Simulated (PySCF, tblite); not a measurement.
# C7H13BO2: Lewis adducts, part 2 of 4

tblite 0.8.0 and PySCF 2.14.0. Atoms count from 0.

### 7 Vibrational analysis with GFN2-xTB

Job settings and geometry (Å):

```
{"job": {"kind": "ir", "xc": "GFN2-xTB", "basis": "xTB"}, "charge": -1, "multiplicity": 1}
C     -1.755148    -1.548072    -0.993521
C     -0.911635    -0.858491     0.065886
C     -1.277069     0.614223     0.331899
C      0.115626     1.015640    -0.114448
C      0.934563     2.117980     0.476976
C      0.442437     2.220474    -0.941422
C      0.514314    -0.433203    -0.358482
B      1.787294    -1.089127     0.543431
O      1.427570    -1.050699     1.999619
O      1.999342    -2.496119     0.154396
H     -1.783198    -0.950235    -1.904708
H     -1.324571    -2.518257    -1.234884
H     -2.781540    -1.699138    -0.648170
H     -0.902863    -1.460082     0.978822
H     -1.508972     0.850828     1.374056
H     -2.085634     0.999561    -0.298141
H      0.480650     2.765712     1.218559
H      1.985512     1.932674     0.636152
H      1.165702     2.114605    -1.737801
H     -0.341298     2.938888    -1.155663
H      0.703755    -0.629869    -1.418509
H      1.248831    -0.136822     2.212265
H      1.362397    -2.997751     0.661165
H      2.814115    -0.461335     0.305310
```

Standard output:

```text
mode    cm-1     km/mol
  1      32.7      0.54
  2      55.9      1.22
  3     109.1      3.33
  4     131.1      1.08
  5     198.4     61.42
  6     205.5      3.64
  7     234.7     11.83
  8     249.7      6.48
  9     279.4    112.73
 10     302.4     15.36
 11     344.1      2.59
 12     370.4     19.45
 13     392.8      2.26
 14     444.9      3.90
 15     550.6      0.65
 16     582.2     35.47
 17     720.3     23.90
 18     782.6    111.33
 19     807.8      0.64
 20     824.8    121.10
 21     833.7     23.65
 22     862.3      4.40
 23     906.7      2.56
 24     922.9     11.23
 25     941.9      5.33
 26     943.8      6.52
 27     965.5      3.39
 28     975.1     72.20
 29    1031.1    149.62
 30    1032.7      0.29
 31    1046.1      3.49
 32    1085.1    147.94
 33    1092.5     38.42
 34    1097.9     17.59
 35    1112.8     60.83
 36    1132.0     51.38
 37    1147.1    240.72
 38    1153.2     49.07
 39    1153.7      3.25
 40    1191.7     48.11
 41    1220.1      5.13
 42    1230.5      6.48
 43    1245.5      1.63
 44    1261.6     14.35
 45    1333.7      8.76
 46    1394.5      0.15
 47    1405.5     15.40
 48    1432.0      5.39
 49    1478.8      4.54
 50    1496.2      8.48
 51    1507.2      0.24
 52    1513.6      0.75
 53    2096.5    549.86
 54    2907.1     62.45
 55    2918.3    110.51
 56    2931.8     59.12
 57    2939.5     57.91
 58    2950.0    176.71
 59    2997.2     69.77
 60    3012.2     67.31
 61    3019.4     46.86
 62    3025.4    116.86
 63    3066.6     63.18
 64    3098.0     42.99
 65    3662.7      4.83
 66    3680.6     10.64
ZPE 520.805  H(298)-E 553.992  G(298)-E 425.732 kJ/mol  S 430.19 J/(mol K)
```

Which atoms move in the most intense modes:

| cm⁻¹ | km/mol | atoms |
| --- | --- | --- |
| 279 | 112.7 | H21 52 % |
| 825 | 121.1 | B7 34 %, O9 26 % |
| 1031 | 149.6 | H23 38 %, C6 12 %, B7 11 % |
| 1085 | 147.9 | H14 16 %, H15 13 % |
| 1147 | 240.7 | H23 31 %, H22 13 %, H15 12 % |
| 2096 | 549.9 | H23 94 % |
| 2950 | 176.7 | H12 81 % |
| 3025 | 116.9 | H16 67 %, H19 24 % |

### 8 Relaxing the molecule at PBE0-D3(BJ)/ma-def2-SVP

This step treats C7H14BO2−, `C[C@@H]1CC2(CC2)[C@H]1[BH-](O)O`.

The job, as its differences from that of step 7:

```diff
@@ -1,2 +1,2 @@
-{"job": {"kind": "ir", "xc": "GFN2-xTB", "basis": "xTB"}, "charge": -1, "multiplicity": 1}
+{"job": {"xc": "PBE0", "basis": "ma-def2-SVP", "d3": "d3bj", "grid": 1, "kind": "geom"}, "charge": -1, "multiplicity": 1}
 C     -1.755148    -1.548072    -0.993521
```

Standard output:

```text
step   0  E = -449.71565207  max force = 0.017093
step   1  E = -449.71870577  max force = 0.004586
step   2  E = -449.71884485  max force = 0.000438
step   3  E = -449.71887218  max force = 0.000797
step   4  E = -449.71888869  max force = 0.001199
step   5  E = -449.71889612  max force = 0.000602
step   6  E = -449.71893095  max force = 0.000624
step   7  E = -449.71895679  max force = 0.000631
step   8  E = -449.71900268  max force = 0.000272
step   9  E = -449.71900833  max force = 0.000191
optimisation converged
```

Wall time 5.4 min (1 thread of Arm Neoverse V2, shared host); peak memory 1.6 GiB.

Step by step:

| step | energy from step 0 (eV) | largest force component (eV/Å) |
| --- | --- | --- |
| 0 | 0.0000 | 0.8790 |
| 1 | -0.0831 | 0.2358 |
| 2 | -0.0869 | 0.0225 |
| 3 | -0.0876 | 0.0410 |
| 4 | -0.0881 | 0.0617 |
| 5 | -0.0883 | 0.0310 |
| 6 | -0.0892 | 0.0321 |
| 7 | -0.0899 | 0.0324 |
| 8 | -0.0912 | 0.0140 |
| 9 | -0.0913 | 0.0098 |

Distances of close pairs at the start and the end, largest changes first:

| bond | before (Å) | after (Å) | change (Å) |
| --- | --- | --- | --- |
| B7–H23 | 1.227 | 1.272 | +0.045 |
| C6–B7 | 1.692 | 1.651 | -0.042 |
| C4–H17 | 1.079 | 1.094 | +0.015 |
| C0–H10 | 1.090 | 1.105 | +0.014 |
| C5–H18 | 1.081 | 1.095 | +0.014 |
| C0–H11 | 1.089 | 1.102 | +0.014 |
| C0–H12 | 1.093 | 1.106 | +0.013 |
| C6–H20 | 1.095 | 1.107 | +0.013 |

The next job starts from the end point, and lists it.

| at the end point | value |
| --- | --- |
| point group (found at 0.08 Å tolerance) | C1 |
| rotational constants (GHz, main isotopes) | 1.551, 1.169, 0.820 |

### 9 Single point (C7H14BO2−): wB97X-D3(BJ)/ma-def2-SVP

Geometry: PBE0-D3(BJ)/ma-def2-SVP.

Job settings and geometry (Å):

```
{"job": {"kind": "sp", "xc": "wB97X", "basis": "ma-def2-SVP", "d3": "d3bj", "grid": 2}, "charge": -1, "multiplicity": 1}
C     -1.671218    -1.848604    -0.743326
C     -0.852847    -0.933185     0.142257
C     -1.367457     0.518345     0.314144
C     -0.012796     1.026555    -0.167216
C      0.760064     2.163773     0.437304
C      0.231336     2.261259    -0.971809
C      0.491466    -0.399362    -0.425543
B      1.865349    -0.901230     0.339227
O      1.735632    -0.724189     1.817636
O      2.090122    -2.342847     0.113636
H     -1.871607    -1.375103    -1.720880
H     -1.121026    -2.784142    -0.936137
H     -2.645714    -2.110464    -0.289701
H     -0.687575    -1.416141     1.121433
H     -1.652430     0.812510     1.340535
H     -2.201498     0.774615    -0.365341
H      0.274183     2.770616     1.210928
H      1.838818     2.028646     0.563233
H      0.953083     2.194005    -1.792888
H     -0.612756     2.935430    -1.162261
H      0.584679    -0.604658    -1.509556
H      1.498462     0.187261     2.001133
H      1.852301    -2.765845     0.943029
H      2.836264    -0.222136    -0.122872
```

Standard output:

```text
coarse grid: 19544 points
cycle   1  E = -450.1661961529  dE =  1.704e+00  |g| = 9.217e-01  |ddm| = 8.633e+00
cycle   2  E = -450.1789881706  dE = -1.279e-02  |g| = 9.998e-01  |ddm| = 1.858e+01
cycle   3  E = -450.3640405232  dE = -1.851e-01  |g| = 6.136e-02  |ddm| = 1.268e+01
cycle   4  E = -450.3650417623  dE = -1.001e-03  |g| = 2.923e-02  |ddm| = 1.010e+00
cycle   5  E = -450.3652682870  dE = -2.265e-04  |g| = 7.500e-03  |ddm| = 1.787e-01
cycle   6  E = -450.3652843343  dE = -1.605e-05  |g| = 1.933e-03  |ddm| = 6.839e-02
cycle   7  E = -450.3652854792  dE = -1.145e-06  |g| = 6.340e-04  |ddm| = 3.510e-02
final grid: 187288 points
cycle   8  E = -450.4365583020  dE = -4.559e-05  |g| = 5.779e-03  |ddm| = 2.492e-01
cycle   9  E = -450.4365591416  dE = -8.395e-07  |g| = 5.796e-03  |ddm| = 3.206e-02
cycle  10  E = -450.4365652505  dE = -6.109e-06  |g| = 4.344e-04  |ddm| = 2.725e-02
cycle  11  E = -450.4365653049  dE = -5.433e-08  |g| = 1.944e-04  |ddm| = 5.624e-03
cycle  12  E = -450.4365653176  dE = -1.269e-08  |g| = 3.352e-05  |ddm| = 3.190e-03
cycle  13  E = -450.4365653182  dE = -6.685e-10  |g| = 1.590e-05  |ddm| = 7.513e-04
converged SCF energy = -450.4365653182
```

Wall time 30 s (1 thread of Arm Neoverse V2, shared host); peak memory 1.4 GiB.

### 10 Single point (C7H14BO2−): wB97X-D3(BJ)/ma-def2-SVP in dichloromethane

Geometry: PBE0-D3(BJ)/ma-def2-SVP.

The job, as its differences from that of step 9:

```diff
@@ -1,2 +1,2 @@
-{"job": {"kind": "sp", "xc": "wB97X", "basis": "ma-def2-SVP", "d3": "d3bj", "grid": 2}, "charge": -1, "multiplicity": 1}
+{"job": {"kind": "sp", "xc": "wB97X", "basis": "ma-def2-SVP", "d3": "d3bj", "grid": 2, "solvent": "dichloromethane"}, "charge": -1, "multiplicity": 1}
 C     -1.671218    -1.848604    -0.743326
```

Standard output:

```text
final grid: 187288 points
cycle   1  E = -450.5167441842  dE = -2.998e-03  |g| = 3.029e-02  |ddm| = 2.897e+00
cycle   2  E = -450.5170284621  dE = -2.843e-04  |g| = 2.218e-02  |ddm| = 3.415e-01
cycle   3  E = -450.5171396301  dE = -1.112e-04  |g| = 5.600e-03  |ddm| = 9.656e-02
cycle   4  E = -450.5171557655  dE = -1.614e-05  |g| = 2.261e-03  |ddm| = 7.805e-02
cycle   5  E = -450.5171576676  dE = -1.902e-06  |g| = 5.312e-04  |ddm| = 2.148e-02
cycle   6  E = -450.5171577853  dE = -1.177e-07  |g| = 1.743e-04  |ddm| = 5.127e-03
cycle   7  E = -450.5171578005  dE = -1.523e-08  |g| = 5.571e-05  |ddm| = 2.488e-03
cycle   8  E = -450.5171578023  dE = -1.794e-09  |g| = 1.699e-05  |ddm| = 8.384e-04
converged SCF energy = -450.5171578023
```

It took 28 s on 1 thread of Arm Neoverse V2, shared host; peak memory 1.6 GiB.

### 11 Single point (C7H13BO2): wB97X-D3(BJ)/ma-def2-SVP in dichloromethane

Geometry: PBE0-D3(BJ)/ma-def2-SVP.

Job settings and geometry (Å):

```
{"job": {"kind": "sp", "xc": "wB97X", "basis": "ma-def2-SVP", "d3": "d3bj", "grid": 2, "solvent": "dichloromethane"}, "charge": 0, "multiplicity": 1}
C     -1.767250    -1.227202    -1.337777
C     -1.019895    -0.944715    -0.050378
C     -1.269186     0.465334     0.539508
C      0.088373     0.891288    -0.006369
C      0.942421     2.051345     0.425534
C      0.308329     2.032655    -0.940232
C      0.488401    -0.564929    -0.260274
B      1.421817    -1.239516     0.818206
O      1.779709    -0.617170     1.982556
O      1.850643    -2.517522     0.614067
H     -1.620098    -0.411681    -2.064204
H     -1.414486    -2.160840    -1.803285
H     -2.849732    -1.326439    -1.155883
H     -1.189517    -1.767857     0.662839
H     -1.310495     0.465502     1.640766
H     -2.148791     1.007835     0.156520
H      0.538692     2.746448     1.168839
H      2.028617     1.918833     0.473977
H      0.961638     1.872414    -1.803130
H     -0.527935     2.713163    -1.126611
H      0.854161    -0.783797    -1.277639
H      1.464679     0.293652     2.003641
H      2.378036    -2.843252     1.351536
```

Standard output:

```text
final grid: 181920 points
cycle   1  E = -449.8453981155  dE = -5.109e-04  |g| = 1.412e-02  |ddm| = 5.793e-01
cycle   2  E = -449.8454372063  dE = -3.909e-05  |g| = 1.129e-02  |ddm| = 1.375e-01
cycle   3  E = -449.8454618489  dE = -2.464e-05  |g| = 2.188e-03  |ddm| = 2.723e-02
cycle   4  E = -449.8454640082  dE = -2.159e-06  |g| = 7.194e-04  |ddm| = 2.435e-02
cycle   5  E = -449.8454642105  dE = -2.024e-07  |g| = 2.403e-04  |ddm| = 5.860e-03
cycle   6  E = -449.8454642272  dE = -1.664e-08  |g| = 5.919e-05  |ddm| = 8.536e-04
cycle   7  E = -449.8454642284  dE = -1.191e-09  |g| = 2.894e-05  |ddm| = 4.746e-04
converged SCF energy = -449.8454642284
```

It took 24 s on 1 thread of Arm Neoverse V2, shared host; peak memory 1.5 GiB.

### 12 Relaxing the molecule with GFN2-xTB

This step treats C₇H₁₃BFO₂−, `C[C@@H]1CC2(CC2)[C@H]1[B-](O)(O)F`.

Job settings and geometry (Å):

```
{"job": {"kind": "relax", "xc": "GFN2-xTB", "basis": "xTB"}, "charge": -1, "multiplicity": 1}
C     -1.751000    -1.233300    -1.343100
C     -1.030600    -0.936100    -0.073400
C     -1.251700     0.457700     0.542700
C      0.085900     0.905900    -0.027000
C      0.939200     2.047500     0.436900
C      0.297300     2.030900    -0.949000
C      0.488800    -0.559100    -0.271300
B      1.433300    -1.230500     0.823200
O      1.788700    -0.624000     1.981300
O      1.841300    -2.520200     0.619400
H     -1.627000    -0.415600    -2.071100
H     -1.422900    -2.167600    -1.803400
H     -2.860900    -1.324100    -1.139300
H     -1.182100    -1.769800     0.654000
H     -1.318000     0.482400     1.641300
H     -2.155200     1.009700     0.177500
H      0.539900     2.752600     1.171800
H      2.025100     1.907400     0.470500
H      0.959500     1.878300    -1.794700
H     -0.518600     2.716000    -1.117800
H      0.846600    -0.771300    -1.272500
H      1.461700     0.298500     2.002900
H      2.389400    -2.828100     1.373400
F      2.738600    -1.010300     0.211700
```

Standard output:

```text
step      E/eV     max force
  0    -976.74659   11.122
  1    -979.07323    3.556
  2    -979.60025    2.032
  3    -979.83767    1.107
  4    -979.88977    0.864
  5    -979.93359    0.488
  6    -979.95214    0.329
  7    -979.95845    0.201
  8    -979.96251    0.153
  9    -979.96629    0.159
 10    -979.97045    0.191
 11    -979.97513    0.201
 12    -979.97958    0.140
 13    -979.98289    0.124
 14    -979.98528    0.128
 15    -979.98765    0.124
 16    -979.99080    0.155
 17    -979.99475    0.161
 18    -979.99861    0.131
 19    -980.00154    0.111
 20    -980.00369    0.087
 21    -980.00538    0.104
 22    -980.00689    0.091
 23    -980.00842    0.089
 24    -980.01019    0.108
 25    -980.01218    0.100
 26    -980.01404    0.090
 27    -980.01544    0.110
 28    -980.01667    0.113
 29    -980.01804    0.113
 30    -980.02021    0.080
 31    -980.02126    0.086
 32    -980.02218    0.071
 33    -980.02287    0.064
 34    -980.02355    0.053
 35    -980.02407    0.050
 36    -980.02444    0.037
 37    -980.02471    0.028
 38    -980.02494    0.028
 39    -980.02513    0.033
 40    -980.02529    0.032
 41    -980.02544    0.032
 42    -980.02559    0.029
 43    -980.02575    0.033
 44    -980.02590    0.035
 45    -980.02607    0.030
 46    -980.02628    0.035
 47    -980.02654    0.040
 48    -980.02681    0.034
 49    -980.02707    0.043
 50    -980.02738    0.048
 51    -980.02775    0.057
 52    -980.02814    0.055
 53    -980.02844    0.031
 54    -980.02864    0.029
 55    -980.02881    0.030
 56    -980.02898    0.038
 57    -980.02915    0.028
 58    -980.02931    0.023
 59    -980.02944    0.020
 60    -980.02956    0.029
 61    -980.02966    0.026
 62    -980.02976    0.022
 63    -980.02988    0.026
 64    -980.03006    0.045
 65    -980.03036    0.060
 66    -980.03073    0.051
 67    -980.03108    0.042
 68    -980.03137    0.038
 69    -980.03163    0.048
 70    -980.03189    0.051
 71    -980.03212    0.031
 72    -980.03232    0.038
 73    -980.03253    0.034
 74    -980.03288    0.055
 75    -980.03325    0.050
 76    -980.03362    0.049
 77    -980.03388    0.035
 78    -980.03407    0.039
 79    -980.03427    0.042
 80    -980.03451    0.038
 81    -980.03473    0.046
 82    -980.03492    0.044
 83    -980.03510    0.032
 84    -980.03528    0.035
 85    -980.03545    0.034
 86    -980.03561    0.042
 87    -980.03578    0.035
 88    -980.03596    0.033
 89    -980.03614    0.032
 90    -980.03630    0.030
 91    -980.03642    0.022
 92    -980.03650    0.020
 93    -980.03659    0.020
 94    -980.03668    0.025
 95    -980.03678    0.022
 96    -980.03688    0.021
 97    -980.03695    0.018
 98    -980.03700    0.016
 99    -980.03705    0.023
100    -980.03713    0.023
101    -980.03723    0.025
102    -980.03734    0.020
103    -980.03742    0.016
104    -980.03748    0.016
105    -980.03755    0.022
106    -980.03762    0.021
107    -980.03768    0.017
108    -980.03775    0.020
109    -980.03783    0.021
110    -980.03793    0.029
111    -980.03803    0.023
112    -980.03811    0.016
113    -980.03816    0.014
114    -980.03821    0.017
115    -980.03826    0.018
116    -980.03831    0.017
117    -980.03838    0.021
118    -980.03847    0.021
119    -980.03856    0.025
120    -980.03863    0.022
121    -980.03870    0.022
122    -980.03877    0.021
123    -980.03888    0.024
124    -980.03901    0.028
125    -980.03912    0.021
126    -980.03918    0.022
127    -980.03923    0.020
128    -980.03929    0.021
129    -980.03936    0.024
130    -980.03943    0.020
131    -980.03948    0.020
132    -980.03952    0.016
133    -980.03956    0.014
134    -980.03959    0.016
135    -980.03962    0.014
136    -980.03965    0.013
137    -980.03968    0.016
138    -980.03973    0.017
139    -980.03978    0.022
140    -980.03985    0.023
141    -980.03991    0.016
142    -980.03997    0.019
143    -980.04002    0.017
144    -980.04008    0.022
145    -980.04015    0.024
146    -980.04023    0.021
147    -980.04029    0.018
148    -980.04034    0.018
149    -980.04038    0.024
150    -980.04043    0.023
151    -980.04049    0.015
152    -980.04053    0.014
153    -980.04056    0.013
154    -980.04059    0.015
155    -980.04063    0.015
156    -980.04067    0.012
157    -980.04071    0.014
158    -980.04073    0.012
159    -980.04075    0.008
```

Along the way: (not every step is listed)

| step | energy from step 0 (eV) | largest force (eV/Å) |
| --- | --- | --- |
| 0 | 0.0000 | 11.1224 |
| 1 | -2.3266 | 3.5559 |
| 2 | -2.8537 | 2.0320 |
| 3 | -3.0911 | 1.1066 |
| 4 | -3.1432 | 0.8637 |
| 5 | -3.1870 | 0.4877 |
| 6 | -3.2056 | 0.3285 |
| 7 | -3.2119 | 0.2011 |
| 8 | -3.2159 | 0.1531 |
| 22 | -3.2603 | 0.0907 |
| 36 | -3.2779 | 0.0374 |
| 50 | -3.2808 | 0.0475 |
| 64 | -3.2835 | 0.0446 |
| 78 | -3.2875 | 0.0387 |
| 92 | -3.2899 | 0.0203 |
| 106 | -3.2910 | 0.0209 |
| 120 | -3.2920 | 0.0218 |
| 134 | -3.2930 | 0.0163 |
| 148 | -3.2938 | 0.0181 |
| 154 | -3.2940 | 0.0148 |
| 155 | -3.2940 | 0.0146 |
| 156 | -3.2941 | 0.0120 |
| 157 | -3.2941 | 0.0137 |
| 158 | -3.2941 | 0.0119 |
| 159 | -3.2942 | 0.0082 |

Distances of close pairs at the start and the end, largest changes first:

| bond | before (Å) | after (Å) | change (Å) |
| --- | --- | --- | --- |
| B7–O8 | 1.355 | 1.472 | +0.117 |
| B7–O9 | 1.368 | 1.449 | +0.081 |
| C6–B7 | 1.594 | 1.663 | +0.069 |
| C0–H12 | 1.132 | 1.093 | -0.039 |
| C1–C6 | 1.578 | 1.546 | -0.032 |
| C0–C1 | 1.490 | 1.519 | +0.029 |
| C3–C5 | 1.470 | 1.496 | +0.026 |
| O9–H22 | 0.982 | 0.956 | -0.026 |

The end geometry stands in the next job.

### 13 Vibrational analysis with GFN2-xTB

Job settings and geometry (Å):

```
{"job": {"kind": "ir", "xc": "GFN2-xTB", "basis": "xTB"}, "charge": -1, "multiplicity": 1}
C     -1.813520    -1.482189    -1.077051
C     -0.985335    -0.851553     0.028621
C     -1.305457     0.627786     0.317281
C      0.106202     0.989498    -0.103165
C      0.954451     2.064993     0.493837
C      0.481972     2.178099    -0.930485
C      0.465607    -0.470449    -0.345879
B      1.642073    -1.169283     0.598653
O      1.390083    -1.037209     2.042506
O      1.783306    -2.565891     0.237506
H     -1.789922    -0.858253    -1.970195
H     -1.404984    -2.458696    -1.327841
H     -2.854833    -1.606778    -0.769868
H     -1.021362    -1.479861     0.920243
H     -1.540114     0.849721     1.360898
H     -2.091908     1.052063    -0.314460
H      0.513894     2.727380     1.230565
H      1.996671     1.841847     0.659505
H      1.212517     2.046701    -1.715782
H     -0.280544     2.915172    -1.157022
H      0.694326    -0.672847    -1.395310
H      1.316330    -0.105166     2.238095
H      2.335528    -2.970464     0.904605
F      2.912197    -0.467396     0.318817
```

Standard output:

```text
mode    cm-1     km/mol
  1      26.7      0.26
  2      48.7      0.22
  3      99.3      0.43
  4     124.3      0.24
  5     205.4      3.80
  6     217.4     43.40
  7     225.3     23.21
  8     238.0     15.38
  9     254.8     10.95
 10     282.3    115.10
 11     299.7      6.40
 12     342.4      0.70
 13     369.2     13.22
 14     399.0     17.69
 15     410.5     12.69
 16     441.6      4.13
 17     524.5     19.51
 18     564.2      4.80
 19     688.0     51.57
 20     736.3    261.56
 21     810.1      1.48
 22     822.8     95.19
 23     838.2     22.72
 24     875.8     69.95
 25     893.9    189.11
 26     913.6     26.59
 27     928.8     11.16
 28     947.4     21.97
 29     950.8     16.12
 30     972.1     11.08
 31    1036.6      3.95
 32    1049.5     50.81
 33    1060.7     52.64
 34    1087.1    122.02
 35    1093.1      3.57
 36    1104.5     22.32
 37    1125.5    226.27
 38    1135.7     29.97
 39    1149.2      2.20
 40    1155.3      0.82
 41    1200.7     42.56
 42    1218.0      2.37
 43    1229.4      2.21
 44    1241.0      2.32
 45    1265.2     23.48
 46    1335.3      9.85
 47    1392.6      0.12
 48    1407.7     17.26
 49    1428.5      4.41
 50    1476.2      3.57
 51    1498.7      8.28
 52    1505.8      0.40
 53    1511.6      0.95
 54    2916.5     72.38
 55    2938.6     79.31
 56    2946.6     64.17
 57    2956.7     85.59
 58    2966.3    108.20
 59    3002.4     71.15
 60    3013.9     68.59
 61    3025.8    116.42
 62    3029.1     45.35
 63    3073.1     55.37
 64    3107.8     23.31
 65    3665.4      5.63
 66    3681.1      5.18
ZPE 505.318  H(298)-E 540.794  G(298)-E 407.555 kJ/mol  S 446.89 J/(mol K)
```

Which atoms move in the most intense modes:

| cm⁻¹ | km/mol | atoms |
| --- | --- | --- |
| 282 | 115.1 | H21 29 %, F23 19 %, H22 12 % |
| 736 | 261.6 | B7 70 % |
| 823 | 95.2 | B7 22 %, C6 15 %, O9 12 % |
| 894 | 189.1 | B7 37 %, H21 12 %, O9 10 % |
| 1087 | 122.0 | C6 16 %, H13 16 %, B7 12 %, H20 11 % |
| 1126 | 226.3 | H22 34 %, B7 32 %, H21 13 % |
| 2966 | 108.2 | H13 71 %, H12 13 % |
| 3026 | 116.4 | H16 61 %, H19 30 % |

[end of part 2 of 4]
